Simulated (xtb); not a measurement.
# [CH7BNO2]+ (SMILES [NH3+]CB(O)O) at GFN1-xTB

What is the vertical ionisation energy of [CH7BNO2]+ at GFN1-xTB? 

Program for the calculation: xtb 6.7.1.

2 further runs of the same task are left out: 2 set aside as unsound or not needed.

### Step 1. The system as given

[CH7BNO2]+: 12 atoms, total charge +1, spin state singlet. As SMILES, `[NH3+]CB(O)O`. The shape is that of a GFN2-xTB optimisation. This is one conformer, not always the lowest.

Bond lengths: N1–C2 1.494 Å, C2–B3 1.634 Å, B3–O4 1.350 Å, B3–O5 1.322 Å, N1–H6 1.025 Å, N1–H7 1.025 Å, N1–H8 1.037 Å, C2–H9 1.090 Å, C2–H10 1.088 Å, O4–H11 0.959 Å, O5–H12 0.955 Å. Some angles: N1–C2–B3 107.7°, C2–B3–O4 111.4°, C2–B3–O5 126.7°, O4–B3–O5 121.9°, N1–C2–H9 108.8°, N1–C2–H10 109.8°, B3–C2–H9 109.3°, B3–C2–H10 114.1°, C2–N1–H6 113.3°, C2–N1–H7 110.5°.

### Step 2. Energy and forces at GFN1-xTB

start.xyz

```xyz
12

N     -1.42545000     0.39417000     0.37627000
C      0.03350000     0.71192000     0.43730000
B      0.83196000    -0.46091000    -0.37287000
O      0.02197000    -1.50296000    -0.65457000
O      2.11018000    -0.45889000    -0.71145000
H     -1.94191000     0.70100000     1.20617000
H     -1.84980000     0.81306000    -0.45727000
H     -1.47958000    -0.63514000     0.26366000
H      0.34954000     0.70859000     1.48025000
H      0.20889000     1.71471000     0.05285000
H      0.43165000    -2.24514000    -1.10393000
H      2.70906000     0.25958000    -0.51642000
```

The run is started by

```sh
$ xtb --grad --json -c 1 --gfn 1 -- start.xyz > run.log
```

The log of the run, shortened:

```text
* xtb version 6.7.1
[...]
          :  # basis functions                  34          :
[...]
          :  # electrons                        30          :
[...]
          :  Hamiltonian                  GFN1-xTB          :
[...]
          :  net charge                          1          :
          :  unpaired electrons                  0          :
[...]
   *** convergence criteria satisfied after 9 iterations ***
[...]
         ::                     SUMMARY                     ::
         :::::::::::::::::::::::::::::::::::::::::::::::::::::
         :: total energy             -19.574179489912 Eh    ::
         :: gradient norm              0.028352331069 Eh/a0 ::
         :: HOMO-LUMO gap              7.584718167807 eV    ::
         ::.................................................::
         :: SCC energy               -19.756083753704 Eh    ::
         :: -> electrostatic           0.182848236967 Eh    ::
         :: repulsion energy           0.185201671196 Eh    ::
         :: dispersion energy         -0.003297407404 Eh    ::
         :: halogen bond corr.         0.000000000000 Eh    ::
         :: add. restraining           0.000000000000 Eh    ::
         :: total charge               1.000000000000 e     ::
         :::::::::::::::::::::::::::::::::::::::::::::::::::::
[...]
        15        2.0000           -0.6543084             -17.8046 (HOMO)
        16                         -0.3755751             -10.2199 (LUMO)
[...]
     #   Z sym  total        # sym  WBO       # sym  WBO       # sym  WBO
 ---------------------------------------------------------------------------
     1   7 N    3.593 --     7 H    0.908     6 H    0.905     2 C    0.897
                             8 H    0.874
     2   6 C    3.813 --    10 H    0.975     9 H    0.970     3 B    0.898
                             1 N    0.897
     3   5 B    3.277 --     5 O    1.212     4 O    1.139     2 C    0.898
     4   8 O    2.094 --     3 B    1.139    11 H    0.817
     5   8 O    2.148 --     3 B    1.212    12 H    0.832
     6   1 H    0.924 --     1 N    0.905
     7   1 H    0.927 --     1 N    0.908
     8   1 H    0.934 --     1 N    0.874
     9   1 H    0.993 --     2 C    0.970
    10   1 H    0.993 --     2 C    0.975
    11   1 H    0.840 --     4 O    0.817
[...]
          | TOTAL ENERGY              -19.574179489912 Eh   |
          | GRADIENT NORM               0.028352331069 Eh/α |
          | HOMO-LUMO GAP               7.584718167807 eV   |
           -------------------------------------------------
[...]
```

Standard error:

```text
normal termination of xtb
```

It took 0.047 s on 1 thread of Intel Xeon Platinum 8259CL at 2.50GHz (Skylake/Cascade Lake), shared host.

### Step 3. Doublet [CH7BNO2]2+ at the same level

coord

```
$coord
     -2.693710104348      0.744873346544      0.711047248913  n
      0.063305825175      1.345333822644      0.826377234299  c
      1.572176546644     -0.870993668101     -0.704622180089  b
      0.041517282958     -2.840182776268     -1.236958029396  o
      3.987662273663     -0.867176421330     -1.344445651365  o
     -3.669678058672      1.324698013363      2.279330959740  h
     -3.495615385333      1.536460722888     -0.864115065008  h
     -2.796000979474     -1.200240650795      0.498245190019  h
      0.660534869602      1.339041034649      2.797267095977  h
      0.394744890173      3.240332283157      0.099872025686  h
      0.815700281695     -4.242699711442     -2.086125360758  h
      5.119381455179      0.490535107430     -0.975892365279  h
$end
```

The run is started by

```sh
$ xtb coord -c 2 -u 1 --gfn 1 --grad > coord.out
```

The log of the run, shortened:

```text
* xtb version 6.7.1
[...]
          :  # basis functions                  34          :
[...]
          :  # electrons                        29          :
[...]
          :  Hamiltonian                  GFN1-xTB          :
[...]
          :  net charge                          2          :
          :  unpaired electrons                  1          :
[...]
   *** convergence criteria satisfied after 11 iterations ***
[...]
         ::                     SUMMARY                     ::
         :::::::::::::::::::::::::::::::::::::::::::::::::::::
         :: total energy             -18.789526638404 Eh    ::
         :: gradient norm              0.113402556713 Eh/a0 ::
         :: HOMO-LUMO gap              8.446287524312 eV    ::
         ::.................................................::
         :: SCC energy               -18.971430902191 Eh    ::
         :: -> electrostatic           0.475930486073 Eh    ::
         :: repulsion energy           0.185201671191 Eh    ::
         :: dispersion energy         -0.003297407404 Eh    ::
         :: halogen bond corr.         0.000000000000 Eh    ::
         :: add. restraining           0.000000000000 Eh    ::
         :: total charge               2.000000000010 e     ::
         :::::::::::::::::::::::::::::::::::::::::::::::::::::
[...]
        15        1.0000           -0.9141840             -24.8762 (HOMO)
        16                         -0.6037887             -16.4299 (LUMO)
[...]
          | TOTAL ENERGY              -18.789526638404 Eh   |
          | GRADIENT NORM               0.113402556713 Eh/α |
          | HOMO-LUMO GAP               8.446287524312 eV   |
           -------------------------------------------------
[...]
```

Standard error:

```text
normal termination of xtb
```

It took 0.051 s on 1 thread of Intel Xeon Platinum 8259CL at 2.50GHz (Skylake/Cascade Lake), shared host.

### Step 4. Results

At GFN1-xTB:

```
                                            quantity         value
                    singlet [CH7BNO2]+: total energy  -19.57418 Eh
                     singlet [CH7BNO2]+: HOMO energy     -17.80 eV
                     singlet [CH7BNO2]+: LUMO energy     -10.22 eV
                   singlet [CH7BNO2]+: HOMO–LUMO gap       7.58 eV
               singlet [CH7BNO2]+: dispersion energy  -8.66 kJ/mol
        singlet [CH7BNO2]+: largest force on an atom    0.875 eV/Å
                   doublet [CH7BNO2]2+: total energy  -18.78953 Eh
    doublet [CH7BNO2]2+: HOMO energy (partly filled)     -24.88 eV
                    doublet [CH7BNO2]2+: LUMO energy     -16.43 eV
              doublet [CH7BNO2]2+: dispersion energy  -8.66 kJ/mol
       doublet [CH7BNO2]2+: largest force on an atom    3.834 eV/Å
vertical ionisation energy (to the doublet dication)     21.351 eV
```

**Reading.** The vertical ionisation energy comes to 21.35 eV (492 kcal/mol). The largest force (singlet [CH7BNO2]+) is 0.87 eV/Å: the shape isn't a stationary point for this species at this level. xTB total energies overstate such differences by several eV unless an empirical shift is taken off; none is applied here.
